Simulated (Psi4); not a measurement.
# [C9H8BiF3NO2]+: r2SCAN-3c/def2-mTZVPP (density fitting, core potential)

What is the energy difference between two shapes of [C9H8BiF3NO2]+ at r2SCAN-3c/def2-mTZVPP (density fitting, core potential)? 

The calculation is run with Psi4 1.11.

1 further run of the same task is left out (it didn't finish).

**1. The molecule**

The species is [C9H8BiF3NO2]+ (24 atoms), meant as a singlet with charge +1. The shape comes from GFN2-xTB, which is rough for such elements, and wasn't checked as a minimum.

Some bond lengths: N2–C3 1.342 Å, C3–C4 1.402 Å, Bi1–C5 2.332 Å, C4–C5 1.454 Å, N2–C6 1.325 Å, C5–C6 1.452 Å, Bi1–O11 2.268 Å, O11–C12 1.265 Å, C12–C13 1.485 Å, C12–C14 1.417 Å, C14–C15 1.367 Å, C15–C16 1.546 Å, C16–F17 1.331 Å, C16–F18 1.330 Å, C16–F19 1.331 Å, Bi1–O20 2.202 Å. Some angles: N2–C3–C4 112.1°, C3–N2–C6 108.1°, C3–C4–C5 105.2°, Bi1–C5–C4 79.0°, Bi1–C5–C6 83.2°, C4–C5–C6 103.4°, C5–Bi1–O11 97.5°, C5–Bi1–O20 93.9°, O11–Bi1–O20 81.3°, N2–C6–C5 111.3°.

**2. Energy and gradient at r2SCAN-3c/def2-mTZVPP (density fitting, core potential)**

File job.inp:

```
memory 3300 mb

molecule m {
  1 1
  Bi     1.212000     0.455470     1.272350
  N      3.907890     1.054850     0.525190
  C      3.802900    -0.282560     0.545040
  C      2.766430    -0.742540    -0.278960
  C      2.175210     0.456480    -0.851980
  C      2.982180     1.527530    -0.296120
  H      4.493310    -0.870330     1.120970
  H      2.540770    -1.755090    -0.551070
  H      1.563060     0.505310    -1.732020
  H      2.930180     2.571850    -0.541510
  O     -0.677920     1.591040     0.741560
  C     -1.766090     1.170060     0.252590
  C     -2.806280     2.180970    -0.065620
  C     -2.070790    -0.188650    -0.011310
  C     -1.259280    -1.245760     0.293870
  C     -1.752620    -2.677710    -0.016570
  F     -2.041520    -3.322920     1.110710
  F     -2.840010    -2.681920    -0.782610
  F     -0.800270    -3.356830    -0.652700
  O     -0.097930    -1.261630     0.842240
  H     -2.472800     3.176830     0.212850
  H     -3.028870     2.153420    -1.132170
  H     -3.731560     1.940280     0.456930
  H     -3.027990    -0.398140    -0.461660
}

set scf_type mem_df

e = gradient('r2scan-3c')
```

Started as:

```bash
$ psi4 -n 1 job.inp job.out
```

job.out:

```text
Psi4 1.11 release

gradient() will perform analytic gradient computation.

   => Loading Basis Set <=

    Name: DEF2-MTZVPP
    Role: ORBITAL
    Keyword: BASIS

    !!!  WARNING: ECP capability is in beta. Please check occupations closely.  !!!

   => R2SCAN3C: Empirical Dispersion <=

        a1 =       0.420000
        a2 =       5.650000
       alp =      16.000000
        s6 =       1.000000
        s8 =       0.000000
        s9 =       2.000000
        ga =       2.000000
        gc =       1.000000
        wf =       6.000000

         ---------------------------------------------------------
                                   SCF
                              RKS Reference
                        1 Threads,   3147 MiB Core
         ---------------------------------------------------------

  ==> Geometry <==

    Molecular point group: c1
    Full point group: C1

    Geometry (in Angstrom), charge = 1, multiplicity = 1:

       Center              X                  Y                   Z               Mass
    ------------   -----------------  -----------------  -----------------  -----------------
         BI           0.717241076618     0.579005808667     0.607399767133   208.980399100000
         N            3.413131076618     1.178385808667    -0.139760232867    14.003074004430
         C            3.308141076618    -0.159024191333    -0.119910232867    12.000000000000
         C            2.271671076618    -0.619004191333    -0.943910232867    12.000000000000
         C            1.680451076618     0.580015808667    -1.516930232867    12.000000000000
         C            2.487421076618     1.651065808667    -0.961070232867    12.000000000000
         H            3.998551076618    -0.746794191333     0.456019767133     1.007825032230
         H            2.046011076618    -1.631554191333    -1.216020232867     1.007825032230
         H            1.068301076618     0.628845808667    -2.396970232867     1.007825032230
         H            2.435421076618     2.695385808667    -1.206460232867     1.007825032230
[... 10 lines of this table left out ...]
         H           -2.967558923382     3.300365808667    -0.452100232867     1.007825032230
         H           -3.523628923382     2.276955808667    -1.797120232867     1.007825032230
         H           -4.226318923382     2.063815808667    -0.208020232867     1.007825032230
         H           -3.522748923382    -0.274604191333    -1.126610232867     1.007825032230

  Running in c1 symmetry.

  Rotational constants: A =      0.02072  B =      0.00860  C =      0.00708 [cm^-1]
  Rotational constants: A =    621.28984  B =    257.89508  C =    212.24700 [MHz]
  Nuclear repulsion = 1389.647380860103340

  Charge       = 1
  Multiplicity = 1
  Electrons    = 134
  Nalpha       = 67
  Nbeta        = 67

  ==> Algorithm <==

  SCF Algorithm Type is MEM_DF.
  DIIS enabled.
  MOM disabled.
  Fractional occupation disabled.
  Guess Type is SAD.
  Energy threshold   = 1.00e-08
  Density threshold  = 1.00e-08
  Integral threshold = 1.00e-12

  ==> Primary Basis <==

  Basis Set: DEF2-MTZVPP
    Blend: DEF2-MTZVPP
    Number of shells: 179
    Number of basis functions: 391
    Number of Cartesian functions: 415
    Spherical Harmonics?: true
    Max angular momentum: 2

  Core potential: DEF2-MTZVPP
    Number of shells: 4
    Number of ECP primitives: 18
    Number of ECP core electrons: 60
    Max angular momentum: 3

  ==> DFT Potential <==

   => LibXC <=

    Version 7.1.2

   => Composite Functional: R2SCAN3C <=

    Deriv               =              1
    GGA                 =           TRUE
    Meta                =           TRUE

    Exchange Hybrid     =          FALSE
    MP2 Hybrid          =          FALSE

   => Exchange Functionals <=

    1.0000   XC_MGGA_X_R2SCAN

   => Correlation Functionals <=

    1.0000   XC_MGGA_C_R2SCAN

   => LibXC Density Thresholds  <==

    XC_MGGA_C_R2SCAN:  1.00E-15
    XC_MGGA_X_R2SCAN:  1.00E-11

   => Molecular Quadrature <=

    Radial Scheme          =       TREUTLER
    Pruning Scheme         =           NONE
    Nuclear Scheme         =       TREUTLER

    Blocking Scheme        =         OCTREE
    BS radius alpha        =              1
    Pruning alpha          =              1
    Radial Points          =             75
    Spherical Points       =            302
    Total Points           =         502050
    Total Blocks           =           3673
    Max Points             =            256
    Max Functions          =            300
    Weights Tolerance      =       1.00E-15

   => Loading Basis Set <=

    Name: (DEF2-MTZVPP AUX)
    Role: JKFIT
    Keyword: DF_BASIS_SCF

  ==> Integral Setup <==

  DFHelper Memory: AOs need 1.451 GiB; user supplied 1.451 GiB.
  SCF_SUBTYPE=INCORE selected. In-core MEM_DF algorithm will be used.
  Using in-core AOs.

  ==> MemDFJK: Density-Fitted J/K Matrices <==

    J tasked:                   Yes
    K tasked:                    No
    wK tasked:                   No
    Memory [MiB]:              1486
    Algorithm:                 Core
    Schwarz Cutoff:           1E-12
    Mask sparsity (%):      20.4407
    Fitting Condition:        1E-10

   => Auxiliary Basis Set <=

  Basis Set: (DEF2-MTZVPP AUX)
    Blend: DEF2-UNIVERSAL-JKFIT
    Number of shells: 476
    Number of basis functions: 1532
    Number of Cartesian functions: 1880
    Spherical Harmonics?: true
    Max angular momentum: 6

  Cached 11.1% of DFT collocation blocks in 0.803 [GiB].

  Minimum eigenvalue in the overlap matrix is 6.2729770527E-05.
  Reciprocal condition number of the overlap matrix is 6.5135808322E-06.
    Using symmetric orthogonalization.

  ==> Pre-Iterations <==

  SCF Guess: Superposition of Atomic Densities via on-the-fly atomic UHF (no occupation information).

   -------------------------
    Irrep   Nso     Nmo
   -------------------------
     A        391     391
   -------------------------
    Total     391     391
   -------------------------

  ==> Iterations <==

                           Total Energy        Delta E     RMS |[F,P]|

   @DF-RKS iter SAD: -1065.76871085700418   -1.06577e+03   0.00000e+00
   @DF-RKS iter   1: -1065.93063307452371   -1.61922e-01   3.79222e-03 ADIIS/DIIS
   @DF-RKS iter   2: -1064.93620059245154    9.94432e-01   5.18550e-03 ADIIS/DIIS
   @DF-RKS iter   3: -1066.77962030254002   -1.84342e+00   1.24323e-03 ADIIS/DIIS
   @DF-RKS iter   4: -1066.88137742203207   -1.01757e-01   4.30611e-04 ADIIS/DIIS
   @DF-RKS iter   5: -1066.88758286006805   -6.20544e-03   2.87454e-04 ADIIS/DIIS
   @DF-RKS iter   6: -1066.89299452501518   -5.41166e-03   8.28803e-05 DIIS
   @DF-RKS iter   7: -1066.89350592961591   -5.11405e-04   2.40542e-05 DIIS
   @DF-RKS iter   8: -1066.89352922283251   -2.32932e-05   1.59458e-05 DIIS
   @DF-RKS iter   9: -1066.89354617698586   -1.69542e-05   5.73094e-06 DIIS
   @DF-RKS iter  10: -1066.89354837136784   -2.19438e-06   1.45537e-06 DIIS
   @DF-RKS iter  11: -1066.89354851075063   -1.39383e-07   5.40576e-07 DIIS
   @DF-RKS iter  12: -1066.89354852972906   -1.89784e-08   2.33886e-07 DIIS
   @DF-RKS iter  13: -1066.89354853316422   -3.43516e-09   7.33155e-08 DIIS
   @DF-RKS iter  14: -1066.89354853349050   -3.26281e-10   1.87279e-08 DIIS
   @DF-RKS iter  15: -1066.89354853351188   -2.13731e-11   7.81860e-09 DIIS
  Energy and wave function converged.

  ==> Post-Iterations <==

   Electrons on quadrature grid:
      Ntotal   =  133.9999482256 ; deviation = -5.177e-05

    Orbital Energies [Eh]
    ---------------------

    Doubly Occupied:

       1A    -24.644398     2A    -24.642402     3A    -24.641225
       4A    -19.145867     5A    -19.144590     6A    -14.323892
       7A    -10.413055     8A    -10.299681     9A    -10.293768
      10A    -10.249420    11A    -10.240745    12A    -10.239069
      13A    -10.230623    14A    -10.193618    15A    -10.177718
      16A     -6.142513    17A     -3.883613    18A     -3.882844
      19A     -3.879721    20A     -1.405197    21A     -1.315163
      22A     -1.312944    23A     -1.255933    24A     -1.253516
      25A     -1.249997    26A     -1.247810    27A     -1.245314
      28A     -1.194940    29A     -1.175663    30A     -1.114535
[... 8 lines of this table left out ...]
      55A     -0.525902    56A     -0.520532    57A     -0.513791
      58A     -0.507542    59A     -0.501787    60A     -0.500117
      61A     -0.489459    62A     -0.455839    63A     -0.442576
      64A     -0.429432    65A     -0.409265    66A     -0.403783
      67A     -0.393131

    Virtual:

      68A     -0.255569    69A     -0.247346    70A     -0.232901
      71A     -0.219462    72A     -0.179757    73A     -0.149166
      74A     -0.121590    75A     -0.077384    76A     -0.045717
      77A     -0.043401    78A     -0.036507    79A     -0.027940
      80A     -0.022880    81A     -0.013293    82A     -0.006282
      83A      0.001904    84A      0.003725    85A      0.010004
      86A      0.013478    87A      0.020300    88A      0.026101
      89A      0.033128    90A      0.034378    91A      0.044649
      92A      0.049662    93A      0.052833    94A      0.063650
      95A      0.065842    96A      0.072219    97A      0.079397
[... 94 lines of this table left out ...]
     380A     22.134192   381A     31.774097   382A     35.381106
     383A     35.414263   384A     35.675290   385A     36.120208
     386A     43.528026   387A     43.681027   388A     57.103090
     389A     57.109924   390A     57.145527   391A    120.136186

    Final Occupation by Irrep:
              A
    DOCC [    67 ]
    NA   [    67 ]
    NB   [    67 ]

  @DF-RKS Final Energy: -1066.89354853351188

   => Energetics <=

    Nuclear Repulsion Energy =           1389.6473808601033397
    One-Electron Energy =               -4286.9936289167380892
    Two-Electron Energy =                1954.5896912728276220
    DFT Exchange-Correlation Energy =    -124.1458694826706051
    Empirical Dispersion Energy =           0.0088777329659910
    VV10 Nonlocal Energy =                  0.0000000000000000
    Total Energy =                      -1066.8935485335118756

Computation Completed

Properties will be evaluated at   0.000000,   0.000000,   0.000000 [a0]

Properties computed using the SCF density matrix

 Multipole Moments:

 ------------------------------------------------------------------------------------
     Multipole            Electronic (a.u.)      Nuclear  (a.u.)        Total (a.u.)
 ------------------------------------------------------------------------------------

 L = 1.  Multiply by 2.5417464519 to convert [e a0] to [Debye]
 Dipole X            :        107.9909672         -108.1077633           -0.1167961
 Dipole Y            :         74.3547949          -72.8897712            1.4650236
 Dipole Z            :         98.1877546          -98.7966609           -0.6089063
 Magnitude           :                                                    1.5908182

 ------------------------------------------------------------------------------------

	total time  =        186 seconds =       3.10 minutes

         ------------------------------------------------------------
                                   SCF GRAD
         ------------------------------------------------------------

  ==> Geometry <==

    Molecular point group: c1
    Full point group: C1

    Geometry (in Angstrom), charge = 1, multiplicity = 1:

       Center              X                  Y                   Z               Mass
    ------------   -----------------  -----------------  -----------------  -----------------
         BI           0.717241076618     0.579005808667     0.607399767133   208.980399100000
         N            3.413131076618     1.178385808667    -0.139760232867    14.003074004430
         C            3.308141076618    -0.159024191333    -0.119910232867    12.000000000000
         C            2.271671076618    -0.619004191333    -0.943910232867    12.000000000000
         C            1.680451076618     0.580015808667    -1.516930232867    12.000000000000
         C            2.487421076618     1.651065808667    -0.961070232867    12.000000000000
         H            3.998551076618    -0.746794191333     0.456019767133     1.007825032230
         H            2.046011076618    -1.631554191333    -1.216020232867     1.007825032230
         H            1.068301076618     0.628845808667    -2.396970232867     1.007825032230
         H            2.435421076618     2.695385808667    -1.206460232867     1.007825032230
[... 10 lines of this table left out ...]
         H           -2.967558923382     3.300365808667    -0.452100232867     1.007825032230
         H           -3.523628923382     2.276955808667    -1.797120232867     1.007825032230
         H           -4.226318923382     2.063815808667    -0.208020232867     1.007825032230
         H           -3.522748923382    -0.274604191333    -1.126610232867     1.007825032230

  Nuclear repulsion = 1389.647380860103340

  ==> Basis Set <==

  Basis Set: DEF2-MTZVPP
    Blend: DEF2-MTZVPP
    Number of shells: 179
    Number of basis functions: 391
    Number of Cartesian functions: 415
    Spherical Harmonics?: true
    Max angular momentum: 2

  Core potential: DEF2-MTZVPP
    Number of shells: 4
    Number of ECP primitives: 18
    Number of ECP core electrons: 60
    Max angular momentum: 3

  ==> DFJKGrad: Density-Fitted SCF Gradients <==

    Gradient:                    1
    J tasked:                  Yes
    K tasked:                   No
    wK tasked:                  No
    Integrals threads:           1
    Memory [MiB]:             2360
    Schwarz Cutoff:          1E-12
    Fitting Condition:       1E-10

   => Auxiliary Basis Set <=

  Basis Set: (DEF2-MTZVPP AUX)
    Blend: DEF2-UNIVERSAL-JKFIT
    Number of shells: 476
    Number of basis functions: 1532
    Number of Cartesian functions: 1880
    Spherical Harmonics?: true
    Max angular momentum: 6

  ==> DFT Potential <==

   => LibXC <=

    Version 7.1.2

   => Composite Functional: R2SCAN3C <=

    Deriv               =              1
    GGA                 =           TRUE
    Meta                =           TRUE

    Exchange Hybrid     =          FALSE
    MP2 Hybrid          =          FALSE

   => Exchange Functionals <=

    1.0000   XC_MGGA_X_R2SCAN

   => Correlation Functionals <=

    1.0000   XC_MGGA_C_R2SCAN

   => LibXC Density Thresholds  <==

    XC_MGGA_C_R2SCAN:  1.00E-15
    XC_MGGA_X_R2SCAN:  1.00E-11

   => Molecular Quadrature <=

    Radial Scheme          =       TREUTLER
    Pruning Scheme         =           NONE
    Nuclear Scheme         =       TREUTLER

    Blocking Scheme        =         OCTREE
    BS radius alpha        =              1
    Pruning alpha          =              1
    Radial Points          =             75
    Spherical Points       =            302
    Total Points           =         502050
    Total Blocks           =           3673
    Max Points             =            256
    Max Functions          =            300
    Weights Tolerance      =       1.00E-15

  -Total Gradient:
     Atom            X                  Y                   Z
    ------   -----------------  -----------------  -----------------
       1        0.013129321772    -0.001851985839    -0.016277853211
       2       -0.014863023591    -0.014426724621    -0.015826281973
       3       -0.002318299673     0.012444708097     0.003103240242
       4       -0.002228421093    -0.005986602511     0.011083562101
       5       -0.020432631526     0.002354657726     0.003653299335
       6        0.008843008445     0.002592883134     0.018205260192
       7       -0.002433166693     0.005475913071    -0.004933204001
       8        0.004470697222     0.006611669909    -0.001205313606
       9        0.009062616754    -0.000618141170     0.002752119418
      10        0.003707171226    -0.007889691212     0.000342597239
[... 10 lines of this table left out ...]
      21       -0.000015982232    -0.002366117086    -0.000318627046
      22        0.001010939285     0.000241178459     0.003968206585
      23        0.003172654972     0.001061166580    -0.001723440137
      24        0.001745444888     0.000930005118     0.000992311731

	total time  =         38 seconds =       0.63 minutes

    Psi4 run time: 0:03:44.08
```

Run time: 3.8 min. Hardware: 1 thread of Intel Xeon 6975P-C (Granite Rapids), shared host; peak memory 2.9 GiB.

(Continued in part 2 of 2.)
